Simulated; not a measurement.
# K2Te: a single-point run

Aim: a sound single-point run of K2Te. The structure is shown as the input types it.

Program: an electronic-structure code. Level of theory: density functional or hybrid calculation with the settings of its input, plane waves (as first typed). These are calculated values, not measurements.

## 1. Starting point

It takes space group Fm-3m (No. 225, cubic). The conventional cell has a = 8.182 Å, b = 8.182 Å, c = 8.182 Å, α = 90.00°, β = 90.00°, γ = 90.00°. K (site symmetry -43m) has 4 Te at 3.54 Å as nearest neighbours. Te (site symmetry m-3m) is surrounded by 8 K at 3.54 Å.

As a file:

```
CELL_PARAMETERS angstrom
0.00000 4.09087 4.09087
4.09087 0.00000 4.09087
4.09087 4.09087 0.00000
ATOMIC_POSITIONS crystal
K 0.25000 0.25000 0.25000
K 0.75000 0.75000 0.75000
Te 0.00000 0.00000 0.00000
```

## 2. The run

input.yaml reads:

```yaml
crystal:
  lattice:
    - [0.0, 4.0908710081, 4.0908710081]
    - [4.0908710081, 0.0, 4.0908710081]
    - [4.0908710081, 4.0908710081, 0.0]
  atoms:
    - { symbol: K, position: [0.25, 0.25, 0.25] }
    - { symbol: K, position: [0.75, 0.75, 0.75] }
    - { symbol: Te, position: [0.0, 0.0, 0.0] }
kpoints:
  mp_grid: { grid: [4, 4, 4] }
hamiltonian:
  xc: pbe
scf:
  occupations: { method: cold, width: 1.5 }
  n_extra_bands: 4
output:
  forces: true
  stress: true
  eigenvalues: true
```

Command:

```sh
dft run input.yaml --threads 4 --pin off --max-ram 3686MiB --backend cpu --events-out ev --progress --plain --runs-dir out
```

Q: Will this input give a usable result? If not, why, and what should change?

This run ends as converged. Convergence says nothing about whether the input makes sense.

Look at the input: scf.occupations.method is cold; scf.occupations.width is 1.5. The width is far wider than usual, so occupations near the Fermi level are blurred and the entropy term grows.

The test: delete scf.occupations.width (the default then holds) and set scf.occupations.method to fixed.

Run time: the run behind this (3 atoms in its input) took 0.48 s on 4 threads (processor not recorded). The program was a development build.
